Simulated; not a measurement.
# ZrGa3: the cost of one run

Method: DFT PBE, scalar-relativistic, plane waves, PAW.

1 further run of the same task is left out (set aside as unsound or not needed).

**1. The system as given**

It takes space group I4/mmm (No. 139, tetragonal). Conventional cell: a = 3.917 Å, b = 3.917 Å, c = 9.180 Å, α = 90.00°, β = 90.00°, γ = 90.00°. Zr (site symmetry 4/mmm) has 12 Ga at 2.77 to 3.02 Å as nearest neighbours. Ga (site symmetry 4/mmm) is surrounded by 4 Zr at 2.77 Å and 8 Ga at 3.02 Å. Ga (site symmetry -4m2) has 8 Ga at 2.77 to 3.02 Å and 4 Zr at 3.02 Å as nearest neighbours.

As a file:

```cif
data_structure
_symmetry_space_group_name_H-M 'P 1'
_symmetry_Int_Tables_number 1
_cell_length_a 5.3609
_cell_length_b 5.3609
_cell_length_c 5.3609
_cell_angle_alpha 137.147
_cell_angle_beta 137.147
_cell_angle_gamma 62.212
_cell_volume 70.42
loop_
_atom_site_label
_atom_site_type_symbol
_atom_site_fract_x
_atom_site_fract_y
_atom_site_fract_z
_atom_site_occupancy
Zr1 Zr 0.00000 0.00000 0.00000 1
Ga1 Ga 0.50000 0.50000 0.00000 1
Ga2 Ga 0.75000 0.25000 0.50000 1
Ga3 Ga 0.25000 0.75000 0.50000 1
```

It is the result of an earlier relaxation at this level (volume 17.60 Å³/atom; gap on the mesh: none (metal)).

**2. The scan**

The energy is mapped over volume and the cell's shape.

The axes are (1) volume per atom: 5 values from 15.49 to 19.72 Å³; (2) c/a of the conventional cell: 5 values from 2.078 to 2.644.

Nothing else is relaxed (symmetry fixes all fractional coordinates). Energies count from the relaxed crystal. Points are written as (first, second).

**3. The run at (15.49 Å³, 2.644)**

Input file input.yaml:

```yaml
crystal:
  lattice:
    - [-1.8027204457, 1.8027204457, 4.7667534025]
    - [1.8027204457, -1.8027204457, 4.7667534025]
    - [1.8027204457, 1.8027204457, -4.7667534025]
  atoms:
    - { symbol: Zr, position: [0.0, 0.0, 0.0] }
    - { symbol: Ga, position: [0.5, 0.5, 0.0] }
    - { symbol: Ga, position: [0.75, 0.25, 0.5] }
    - { symbol: Ga, position: [0.25, 0.75, 0.5] }
basis:
  ecutwfc: 420
kpoints:
  mp_grid: { grid: [16, 16, 16] }
hamiltonian:
  xc: pbe
  pseudopotentials: { kind: paw }
scf:
  occupations: { method: gaussian, width: 0.15 }
output:
  forces: true
  stress: true
  eigenvalues: true
```

Started as:

```sh
dft run input.yaml --threads 2 --pin off --max-ram 4096MiB --backend cpu --events-out ev --progress --plain --runs-dir out
```

Q: Estimate wall time and peak memory on 2 threads of Arm Neoverse N1, shared host.

About 30 s, with a peak of 0.71 GiB.
